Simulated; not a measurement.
# AlClF3H3OZr: two geometries relaxed

Are the two ends of the reaction (ligand exchange) separate minima, and which lies lower? Each is relaxed from a guess. Meant to form: Zr1–O6, H10–Cl2; to break: Zr1–Cl2, H10–O6. The start is a guess near the saddle point, from which both ends are pulled out.

Program: an electronic-structure code. Level of theory: RKS PBE-D4/def2-SVP. These are calculated values, not measurements.

### 1 The structure to begin with

Bond lengths: Zr1–Cl2 2.870 Å, Zr1–F3 1.980 Å, Zr1–F4 1.979 Å, Zr1–F5 1.979 Å, Zr1–O6 2.370 Å, O6–Al7 1.780 Å, Al7–H8 1.560 Å, Al7–H9 1.560 Å. Angles: Cl2–Zr1–F3 109.4°, Cl2–Zr1–F4 109.5°, Cl2–Zr1–F5 109.5°, Cl2–Zr1–O6 71.6°, F3–Zr1–F4 109.5°, F3–Zr1–F5 109.5°, F3–Zr1–O6 178.9°, F4–Zr1–F5 109.5°, F4–Zr1–O6 70.0°, F5–Zr1–O6 70.0°, Zr1–O6–Al7 125.0°, O6–Al7–H8 120.0°, O6–Al7–H9 120.0°, H8–Al7–H9 120.0°.

As a file:

```xyz
10

Zr    0.0000    0.0000    0.0000
Cl    0.0000    0.0000    2.8700
F     1.8671    0.0000   -0.6593
F    -0.9326    1.6157   -0.6593
F    -0.9326   -1.6157   -0.6593
O    -2.2491    0.0000    0.7473
Al   -3.5628   -0.9643    0.0314
H    -3.2937   -2.4314   -0.4258
H    -4.9834   -0.3425   -0.1389
H    -1.5726    0.0000    2.0020
```

### 2 Pulling towards end A

Springs on the bonds that form and break draw the guess towards this end; the thresholds are loose.

input.yaml reads:

```yaml
crystal:
  periodic: [false, false, false]
  atoms:
    - { symbol: Zr, position_ang: [0.0, 0.0, 0.0] }
    - { symbol: Cl, position_ang: [0.0, 0.0, 2.87] }
    - { symbol: F, position_ang: [1.8671, 0.0, -0.6593] }
    - { symbol: F, position_ang: [-0.9326, 1.6157, -0.6593] }
    - { symbol: F, position_ang: [-0.9326, -1.6157, -0.6593] }
    - { symbol: O, position_ang: [-2.2491, 0.0, 0.7473] }
    - { symbol: Al, position_ang: [-3.5628, -0.9643, 0.0314] }
    - { symbol: H, position_ang: [-3.2937, -2.4314, -0.4258] }
    - { symbol: H, position_ang: [-4.9834, -0.3425, -0.1389] }
    - { symbol: H, position_ang: [-1.5726, 0.0, 2.002] }
basis:
  gaussian: { orbitals: def2-SVP }
hamiltonian:
  xc: pbe
  dispersion: d4
relax:
  f_tol: 0.15
  max_steps: 25
  restrain:
    - { distance: [0, 5], at: 3.27, k: 30.0 }
    - { distance: [9, 1], at: 2.57, k: 30.0 }
    - { distance: [0, 1], at: 2.52, k: 30.0 }
    - { distance: [9, 5], at: 1.01, k: 30.0 }
```

On the command line:

```
dft run input.yaml --threads 4 --pin off --max-ram 5120MiB --backend cpu --events-out ev --progress --plain --runs-dir out
```

The log of the run, shortened:

```text
Warning: RAYON_NUM_THREADS=4 ignored (pool sized by the plan → 4); use --threads N
[...]
Functional definition: PBE
[...]
1427 factors; their error is unknown
[...]
mean field -30622.27731026 eV, -1125.3479346272 hartree, gradient 3.3e-5 eV, S^2 0.000000; 0 other end points of the search recorded, 0 dependent functions left out
[...]
reference -30622.27738828 eV, -1125.3479374940 hartree; 40, 40 occupied and 98, 98 virtual orbitals, 1427 factors
relax step   1: F+E_penalty+E_count = -30622.54506790 eV  Δ(F+E_penalty+E_count) = +0.000e0 eV  max|allowed force component| = 2.991e0 eV/Å  E_restraint = 25.55696779 eV  max|allowed force component, restraints' pulls added| = 2.727e1 eV/Å  Δτ_max = 0.0000 Å  (32 SCF iters, accepted)
[...]
relax step   3: F+E_penalty+E_count = -30623.55091086 eV  Δ(F+E_penalty+E_count) = -5.532e-1 eV  max|allowed force component| = 6.171e0 eV/Å  E_restraint = 3.67515712 eV  max|allowed force component, restraints' pulls added| = 9.852e0 eV/Å  Δτ_max = 0.1905 Å  (36 SCF iters, accepted)
[...]
relax step   5: F+E_penalty+E_count = -30624.46914575 eV  Δ(F+E_penalty+E_count) = -3.590e-1 eV  max|allowed force component| = 1.614e0 eV/Å  E_restraint = 0.06321166 eV  max|allowed force component, restraints' pulls added| = 1.950e0 eV/Å  Δτ_max = 0.1924 Å  (36 SCF iters, accepted)
[...]
relax step   7: F+E_penalty+E_count = -30624.60411036 eV  Δ(F+E_penalty+E_count) = -2.115e-2 eV  max|allowed force component| = 1.314e0 eV/Å  E_restraint = 0.02972430 eV  max|allowed force component, restraints' pulls added| = 1.063e0 eV/Å  Δτ_max = 0.1938 Å  (31 SCF iters, accepted)
[...]
relax step   9: F+E_penalty+E_count = -30624.69251405 eV  Δ(F+E_penalty+E_count) = -3.048e-2 eV  max|allowed force component| = 1.274e0 eV/Å  E_restraint = 0.03172188 eV  max|allowed force component, restraints' pulls added| = 3.220e-1 eV/Å  Δτ_max = 0.1976 Å  (30 SCF iters, accepted)
[...]
relax step  10: F+E_penalty+E_count = -30624.72954077 eV  Δ(F+E_penalty+E_count) = -3.703e-2 eV  max|allowed force component| = 1.275e0 eV/Å  E_restraint = 0.03025439 eV  max|allowed force component, restraints' pulls added| = 1.821e-1 eV/Å  Δτ_max = 0.2000 Å  (29 SCF iters, accepted)
  distance Zr 0 - O 5 = 3.2566 Å
```

### 3 The output, continued: pulled along the bonds that form and break, towards end A

The log, continued:

```text
  distance H 9 - Cl 1 = 2.5703 Å
  distance Zr 0 - Cl 1 = 2.4840 Å
  distance H 9 - O 5 = 0.9867 Å
these checks for a lower state are left out or cut short: starts, cluster_reference, orbital_swaps, neighbouring_geometries, increment
1427 factors; their error is unknown
mean field evaluation 96: about -30624.5190 eV, gradient 1.6e-5 eV
mean field -30624.51896201 eV, -1125.4303138095 hartree, gradient 1.6e-5 eV, S^2 0.000000; 0 other end points of the search recorded, 0 dependent functions left out
the calculation of the forces begins
reference -30624.51904290 eV, -1125.4303167821 hartree; 40, 40 occupied and 98, 98 virtual orbitals, 1427 factors
relax step  11: F+E_penalty+E_count = -30624.76289625 eV  Δ(F+E_penalty+E_count) = -3.336e-2 eV  max|allowed force component| = 1.274e0 eV/Å  E_restraint = 0.02985880 eV  max|allowed force component, restraints' pulls added| = 1.236e-1 eV/Å  Δτ_max = 0.2000 Å  (30 SCF iters, accepted)
  distance Zr 0 - O 5 = 3.2556 Å
  distance H 9 - Cl 1 = 2.5710 Å
  distance Zr 0 - Cl 1 = 2.4834 Å
  distance H 9 - O 5 = 0.9890 Å
these checks for a lower state are left out or cut short: starts, cluster_reference, orbital_swaps, neighbouring_geometries, increment
1427 factors; their error is unknown
mean field -30624.54404554 eV, -1125.4312356120 hartree, gradient 1.0e-5 eV, S^2 0.000000; 0 other end points of the search recorded, 0 dependent functions left out
the calculation of the forces begins
reference -30624.54412643 eV, -1125.4312385848 hartree; 40, 40 occupied and 98, 98 virtual orbitals, 1427 factors
relax step  12: F+E_penalty+E_count = -30624.79129994 eV  Δ(F+E_penalty+E_count) = -2.840e-2 eV  max|allowed force component| = 1.335e0 eV/Å  E_restraint = 0.03052728 eV  max|allowed force component, restraints' pulls added| = 1.643e-1 eV/Å  Δτ_max = 0.1954 Å  (31 SCF iters, accepted)
  distance Zr 0 - O 5 = 3.2508 Å
  distance H 9 - Cl 1 = 2.5721 Å
  distance Zr 0 - Cl 1 = 2.4840 Å
  distance H 9 - O 5 = 0.9909 Å
these checks for a lower state are left out or cut short: starts, cluster_reference, orbital_swaps, neighbouring_geometries, increment
1427 factors; their error is unknown
mean field -30624.56828054 eV, -1125.4321262319 hartree, gradient 1.2e-5 eV, S^2 0.000000; 0 other end points of the search recorded, 0 dependent functions left out
the calculation of the forces begins
reference -30624.56836100 eV, -1125.4321291889 hartree; 40, 40 occupied and 98, 98 virtual orbitals, 1427 factors
relax step  13: F+E_penalty+E_count = -30624.81841383 eV  Δ(F+E_penalty+E_count) = -2.711e-2 eV  max|allowed force component| = 1.299e0 eV/Å  E_restraint = 0.03318071 eV  max|allowed force component, restraints' pulls added| = 2.883e-1 eV/Å  Δτ_max = 0.1972 Å  (30 SCF iters, accepted)
  distance Zr 0 - O 5 = 3.2486 Å
  distance H 9 - Cl 1 = 2.5755 Å
  distance Zr 0 - Cl 1 = 2.4820 Å
  distance H 9 - O 5 = 0.9934 Å
these checks for a lower state are left out or cut short: starts, cluster_reference, orbital_swaps, neighbouring_geometries, increment
1427 factors; their error is unknown
mean field -30624.63708546 eV, -1125.4346547662 hartree, gradient 1.4e-5 eV, S^2 0.000000; 0 other end points of the search recorded, 0 dependent functions left out
the calculation of the forces begins
reference -30624.63716570 eV, -1125.4346577147 hartree; 40, 40 occupied and 98, 98 virtual orbitals, 1427 factors
relax step  14: F+E_penalty+E_count = -30624.89242845 eV  Δ(F+E_penalty+E_count) = -7.401e-2 eV  max|allowed force component| = 1.434e0 eV/Å  E_restraint = 0.03824812 eV  max|allowed force component, restraints' pulls added| = 4.338e-1 eV/Å  Δτ_max = 0.1953 Å  (37 SCF iters, accepted)
  distance Zr 0 - O 5 = 3.2523 Å
  distance H 9 - Cl 1 = 2.5820 Å
  distance Zr 0 - Cl 1 = 2.4779 Å
  distance H 9 - O 5 = 0.9920 Å
these checks for a lower state are left out or cut short: starts, cluster_reference, orbital_swaps, neighbouring_geometries, increment
1427 factors; their error is unknown
mean field -30624.70756426 eV, -1125.4372448141 hartree, gradient 1.5e-5 eV, S^2 0.000000; 0 other end points of the search recorded, 0 dependent functions left out
the calculation of the forces begins
reference -30624.70764443 eV, -1125.4372477605 hartree; 40, 40 occupied and 98, 98 virtual orbitals, 1427 factors
relax step  15: F+E_penalty+E_count = -30624.96769256 eV  Δ(F+E_penalty+E_count) = -7.526e-2 eV  max|allowed force component| = 1.745e0 eV/Å  E_restraint = 0.04519859 eV  max|allowed force component, restraints' pulls added| = 3.360e-1 eV/Å  Δτ_max = 0.1963 Å  (36 SCF iters, accepted)
  distance Zr 0 - O 5 = 3.2464 Å
  distance H 9 - Cl 1 = 2.5770 Å
  distance Zr 0 - Cl 1 = 2.4750 Å
  distance H 9 - O 5 = 0.9905 Å
these checks for a lower state are left out or cut short: starts, cluster_reference, orbital_swaps, neighbouring_geometries, increment
1427 factors; their error is unknown
mean field evaluation 128: about -30624.7860 eV, gradient 3.0e-1 eV
mean field -30624.72375747 eV, -1125.4378399036 hartree, gradient 1.6e-5 eV, S^2 0.000000; 0 other end points of the search recorded, 0 dependent functions left out
the calculation of the forces begins
reference -30624.72383769 eV, -1125.4378428518 hartree; 40, 40 occupied and 98, 98 virtual orbitals, 1427 factors
relax step  16: F+E_penalty+E_count = -30624.98488364 eV  Δ(F+E_penalty+E_count) = -1.719e-2 eV  max|allowed force component| = 1.559e0 eV/Å  E_restraint = 0.05077403 eV  max|allowed force component, restraints' pulls added| = 1.685e-1 eV/Å  Δτ_max = 0.1308 Å  (31 SCF iters, accepted)
  distance Zr 0 - O 5 = 3.2423 Å
  distance H 9 - Cl 1 = 2.5787 Å
  distance Zr 0 - Cl 1 = 2.4736 Å
  distance H 9 - O 5 = 0.9903 Å
these checks for a lower state are left out or cut short: starts, cluster_reference, orbital_swaps, neighbouring_geometries, increment
1427 factors; their error is unknown
mean field -30624.73125104 eV, -1125.4381152875 hartree, gradient 2.7e-5 eV, S^2 0.000000; 0 other end points of the search recorded, 0 dependent functions left out
the calculation of the forces begins
reference -30624.73133130 eV, -1125.4381182367 hartree; 40, 40 occupied and 98, 98 virtual orbitals, 1427 factors
relax step  17: F+E_penalty+E_count = -30624.99210179 eV  Δ(F+E_penalty+E_count) = -7.218e-3 eV  max|allowed force component| = 1.775e0 eV/Å  E_restraint = 0.05045798 eV  max|allowed force component, restraints' pulls added| = 1.084e-1 eV/Å  Δτ_max = 0.0550 Å  (30 SCF iters, accepted)
  distance Zr 0 - O 5 = 3.2427 Å
  distance H 9 - Cl 1 = 2.5782 Å
  distance Zr 0 - Cl 1 = 2.4735 Å
  distance H 9 - O 5 = 0.9904 Å
1427 factors; their error is unknown
mean field evaluation 160: about -30624.7313 eV, gradient 1.8e-4 eV
mean field -30624.73125104 eV, -1125.4381152875 hartree, gradient 2.6e-5 eV, S^2 0.000000; 1 other end points of the search recorded, 0 dependent functions left out
the calculation of the forces begins
reference -30624.73133130 eV, -1125.4381182367 hartree; 40, 40 occupied and 98, 98 virtual orbitals, 1427 factors
Total energy: -30624.99218204 eV, -1125.4477043249 hartree
Atom 0 at     0.015110     0.206132    -0.060753 Å, force    -0.613613    -0.413017     1.775036 eV/Å
Atom 1 at     0.220826    -0.256350     2.360357 Å, force     0.110870     0.266288    -1.340331 eV/Å
Atom 2 at     1.622432    -0.317718    -0.899018 Å, force     0.020617    -0.002985    -0.013173 eV/Å
Atom 3 at    -0.223675     2.027086    -0.481305 Å, force    -0.003983     0.074224    -0.021967 eV/Å
Atom 4 at    -1.382684    -0.968458    -0.817357 Å, force     0.002456     0.050144    -0.021364 eV/Å
Atom 5 at    -2.883845     0.033586     1.381954 Å, force     1.067713    -0.114191     0.132338 eV/Å
Atom 6 at    -3.291073    -1.105470     0.095607 Å, force    -0.036919    -0.049902     0.010192 eV/Å
Atom 7 at    -3.251361    -2.668090     0.439146 Å, force     0.011551    -0.000695    -0.011442 eV/Å
Atom 8 at    -4.135755    -0.424766    -1.071514 Å, force    -0.005265    -0.006460    -0.002524 eV/Å
Atom 9 at    -2.349675    -0.264151     2.160984 Å, force    -0.553429     0.196593    -0.506766 eV/Å
Dipole moment:     0.537112     0.028983    -0.094436 e Å
```

Run time: 43 s. Hardware: 4 threads of Arm Neoverse V1, shared host; peak memory 0.21 GiB.

Relaxation path:

| step | energy from step 1 (eV) | largest force component (eV/Å) |
| --- | --- | --- |
| 1 | 0.0000 | 2.9913 |
| 2 | -0.4527 | 4.8771 |
| 3 | -1.0058 | 6.1705 |
| 4 | -1.5650 | 3.9325 |
| 5 | -1.9241 | 1.6143 |
| 6 | -2.0379 | 1.4675 |
| 7 | -2.0590 | 1.3139 |
| 8 | -2.1170 | 1.2633 |
| 9 | -2.1474 | 1.2742 |
| 10 | -2.1845 | 1.2751 |
| 11 | -2.2178 | 1.2742 |
| 12 | -2.2462 | 1.3347 |
| 13 | -2.2733 | 1.2991 |
| 14 | -2.3474 | 1.4343 |
| 15 | -2.4226 | 1.7448 |
| 16 | -2.4398 | 1.5591 |
| 17 | -2.4470 | 1.7750 |

Step 1 is the start. Energies and forces in the table leave out the springs, which the log lists apart; the run stops on the force with the springs' pull added.

After: Bond lengths: Zr1–Cl2 2.473 Å, Zr1–F3 1.887 Å, Zr1–F4 1.884 Å, Zr1–F5 1.976 Å, F5–Al7 2.120 Å, O6–Al7 1.766 Å, Al7–H8 1.600 Å, Al7–H9 1.593 Å, O6–H10 0.990 Å. Angles: Cl2–Zr1–F3 108.2°, Cl2–Zr1–F4 114.2°, Cl2–Zr1–F5 108.8°, F3–Zr1–F4 106.1°, F3–Zr1–F5 105.5°, F4–Zr1–F5 113.5°, Zr1–F5–Al7 120.7°, F5–Al7–O6 93.7°, F5–Al7–H8 97.7°, F5–Al7–H9 97.7°, O6–Al7–H8 117.9°, O6–Al7–H9 112.4°, H8–Al7–H9 126.0°, Al7–O6–H10 120.2°.

Pairs that crossed the distance rule for bonds on the way: came closer F5–Al7, O6–H10; moved apart Zr1–O6.

### 4 End point A

It starts where the restrained run ended.

input.yaml reads:

```yaml
crystal:
  periodic: [false, false, false]
  atoms:
    - { symbol: Zr, position_ang: [0.01511, 0.206132, -0.060753] }
    - { symbol: Cl, position_ang: [0.220826, -0.25635, 2.360357] }
    - { symbol: F, position_ang: [1.622432, -0.317718, -0.899018] }
    - { symbol: F, position_ang: [-0.223675, 2.027086, -0.481305] }
    - { symbol: F, position_ang: [-1.382684, -0.968458, -0.817357] }
    - { symbol: O, position_ang: [-2.883845, 0.033586, 1.381954] }
    - { symbol: Al, position_ang: [-3.291073, -1.10547, 0.095607] }
    - { symbol: H, position_ang: [-3.251361, -2.66809, 0.439146] }
    - { symbol: H, position_ang: [-4.135755, -0.424766, -1.071514] }
    - { symbol: H, position_ang: [-2.349675, -0.264151, 2.160984] }
basis:
  gaussian: { orbitals: def2-SVP }
hamiltonian:
  xc: pbe
  dispersion: d4
relax:
  f_tol: 0.03
  max_steps: 50
```

On the command line:

```
dft run input.yaml --threads 4 --pin off --max-ram 5120MiB --backend cpu --events-out ev --progress --plain --runs-dir out
```

The log of the run, shortened:

```text
Warning: RAYON_NUM_THREADS=4 ignored (pool sized by the plan → 4); use --threads N
[...]
Functional definition: PBE
[...]
1427 factors; their error is unknown
[...]
mean field -30624.73122690 eV, -1125.4381144002 hartree, gradient 5.5e-5 eV, S^2 0.000000; 0 other end points of the search recorded, 0 dependent functions left out
[...]
reference -30624.73130746 eV, -1125.4381173608 hartree; 40, 40 occupied and 98, 98 virtual orbitals, 1427 factors
relax step   1: F+E_penalty+E_count = -30624.99207766 eV  Δ(F+E_penalty+E_count) = +0.000e0 eV  max|allowed force component| = 1.775e0 eV/Å  Δτ_max = 0.0000 Å  (30 SCF iters, accepted)
[...]
relax step   5: F+E_penalty+E_count = -30626.07480400 eV  Δ(F+E_penalty+E_count) = -1.354e-1 eV  max|allowed force component| = 1.819e0 eV/Å  Δτ_max = 0.1940 Å  (34 SCF iters, accepted)
[...]
Total energy: -30626.32474030 eV, -1125.4966749376 hartree
Atom 0 at    -0.271900     0.204073     0.275074 Å, force    -0.009258    -0.009131    -0.018257 eV/Å
Atom 1 at     0.423389     0.790758     2.468906 Å, force    -0.002233     0.003114    -0.002107 eV/Å
Atom 2 at     1.100434    -0.999740    -0.257564 Å, force    -0.002925     0.002318    -0.001485 eV/Å
Atom 3 at    -0.199884     1.875525    -0.629046 Å, force     0.002106    -0.004456     0.005211 eV/Å
Atom 4 at    -1.651034    -0.612978    -1.164195 Å, force    -0.005089    -0.000375     0.025368 eV/Å
Atom 5 at    -2.080791    -0.484463     1.187022 Å, force    -0.001609    -0.002663    -0.000206 eV/Å
Atom 6 at    -3.149578    -1.154624    -0.215889 Å, force     0.017538     0.012736    -0.005686 eV/Å
Atom 7 at    -3.216064    -2.744570    -0.171711 Å, force     0.001598    -0.001802    -0.004332 eV/Å
Atom 8 at    -4.363210    -0.172831    -0.528743 Å, force    -0.000419    -0.001858    -0.001775 eV/Å
Atom 9 at    -2.251061    -0.439347     2.144247 Å, force     0.000290     0.002117     0.003269 eV/Å
Dipole moment:    -0.324232    -0.101364     0.329193 e Å
```

Run time: 51 s. Hardware: 4 threads of Arm Neoverse V1, shared host; peak memory 0.22 GiB.

Step by step:

| step | energy from step 1 (eV) | largest force component (eV/Å) |
| --- | --- | --- |
| 1 | 0.0000 | 1.7753 |
| 2 | -0.3020 | 1.0918 |
| 3 | -0.6230 | 1.4377 |
| 4 | -0.9474 | 1.8180 |
| 5 | -1.0827 | 1.8186 |
| 6x | -0.9588 | 1.6433 |
| 7 | -1.2085 | 0.3788 |
| 8 | -1.2363 | 0.3004 |
| 9 | -1.2473 | 0.5365 |
| 10 | -1.2692 | 0.1335 |
| 11 | -1.2839 | 0.5475 |
| 12 | -1.2987 | 0.2361 |
| 13 | -1.3139 | 0.5238 |
| 14 | -1.3234 | 0.2874 |
| 15 | -1.3287 | 0.2275 |
| 16 | -1.3308 | 0.2041 |
| 17 | -1.3321 | 0.0559 |
| 18x | -1.3315 | 0.1353 |
| 19 | -1.3326 | 0.0254 |

Step 1 is the start. 2 steps were tried and not accepted (marked x).

After: Bond lengths: Zr1–Cl2 2.375 Å, Zr1–F3 1.902 Å, Zr1–F4 1.902 Å, Zr1–F5 2.154 Å, Zr1–O6 2.140 Å, F5–Al7 1.854 Å, O6–Al7 1.887 Å, Al7–H8 1.592 Å, Al7–H9 1.592 Å, O6–H10 0.973 Å. Angles (14 of 20 angles, heavy atoms first): Cl2–Zr1–F3 101.8°, Cl2–Zr1–F4 102.2°, Cl2–Zr1–F5 153.9°, Cl2–Zr1–O6 86.2°, F3–Zr1–F4 113.3°, F3–Zr1–F5 92.0°, F3–Zr1–O6 121.7°, F4–Zr1–F5 92.3°, F4–Zr1–O6 121.2°, F5–Zr1–O6 67.8°, Zr1–F5–Al7 106.6°, Zr1–O6–Al7 106.0°, F5–Al7–O6 79.6°, Zr1–O6–H10 123.5°.

Pairs that crossed the distance rule for bonds on the way: came closer Zr1–O6, Zr1–Al7.

### 5 A restrained relaxation towards end B

Springs on the bonds that form and break draw the guess towards this end; the thresholds are loose.

input.yaml reads:

```yaml
crystal:
  periodic: [false, false, false]
  atoms:
    - { symbol: Zr, position_ang: [0.0, 0.0, 0.0] }
    - { symbol: Cl, position_ang: [0.0, 0.0, 2.87] }
    - { symbol: F, position_ang: [1.8671, 0.0, -0.6593] }
    - { symbol: F, position_ang: [-0.9326, 1.6157, -0.6593] }
    - { symbol: F, position_ang: [-0.9326, -1.6157, -0.6593] }
    - { symbol: O, position_ang: [-2.2491, 0.0, 0.7473] }
    - { symbol: Al, position_ang: [-3.5628, -0.9643, 0.0314] }
    - { symbol: H, position_ang: [-3.2937, -2.4314, -0.4258] }
    - { symbol: H, position_ang: [-4.9834, -0.3425, -0.1389] }
    - { symbol: H, position_ang: [-1.5726, 0.0, 2.002] }
basis:
  gaussian: { orbitals: def2-SVP }
hamiltonian:
  xc: pbe
  dispersion: d4
relax:
  f_tol: 0.15
  max_steps: 25
  restrain:
    - { distance: [0, 5], at: 2.07, k: 30.0 }
    - { distance: [9, 1], at: 1.37, k: 30.0 }
    - { distance: [0, 1], at: 3.72, k: 30.0 }
    - { distance: [9, 5], at: 2.21, k: 30.0 }
```

On the command line:

```
dft run input.yaml --threads 4 --pin off --max-ram 5120MiB --backend cpu --events-out ev --progress --plain --runs-dir out
```

The log of the run, shortened:

```text
Warning: RAYON_NUM_THREADS=4 ignored (pool sized by the plan → 4); use --threads N
[...]
Functional definition: PBE
[...]
1427 factors; their error is unknown
[...]
mean field -30622.27731026 eV, -1125.3479346272 hartree, gradient 3.3e-5 eV, S^2 0.000000; 0 other end points of the search recorded, 0 dependent functions left out
[...]
reference -30622.27738828 eV, -1125.3479374940 hartree; 40, 40 occupied and 98, 98 virtual orbitals, 1427 factors
relax step   1: F+E_penalty+E_count = -30622.54506790 eV  Δ(F+E_penalty+E_count) = +0.000e0 eV  max|allowed force component| = 2.991e0 eV/Å  E_restraint = 24.14542579 eV  max|allowed force component, restraints' pulls added| = 2.475e1 eV/Å  Δτ_max = 0.0000 Å  (32 SCF iters, accepted)
[...]
relax step   9: F+E_penalty+E_count = -30624.22592959 eV  Δ(F+E_penalty+E_count) = -1.195e-1 eV  max|allowed force component| = 1.047e0 eV/Å  E_restraint = 0.03913784 eV  max|allowed force component, restraints' pulls added| = 2.009e-1 eV/Å  Δτ_max = 0.2000 Å  (34 SCF iters, accepted)
[...]
relax step  10: F+E_penalty+E_count = -30624.29684396 eV  Δ(F+E_penalty+E_count) = -7.091e-2 eV  max|allowed force component| = 1.023e0 eV/Å  E_restraint = 0.03761571 eV  max|allowed force component, restraints' pulls added| = 1.762e-1 eV/Å  Δτ_max = 0.2000 Å  (35 SCF iters, accepted)
  distance Zr 0 - O 5 = 2.0296 Å
  distance H 9 - Cl 1 = 1.3408 Å
  distance Zr 0 - Cl 1 = 3.7185 Å
  distance H 9 - O 5 = 2.2051 Å
[...]
1427 factors; their error is unknown
[...]
mean field -30624.09751232 eV, -1125.4148258189 hartree, gradient 1.3e-5 eV, S^2 0.000000; 0 other end points of the search recorded, 0 dependent functions left out
[...]
reference -30624.09759092 eV, -1125.4148287073 hartree; 40, 40 occupied and 98, 98 virtual orbitals, 1427 factors
```

[end of part 1 of 2]
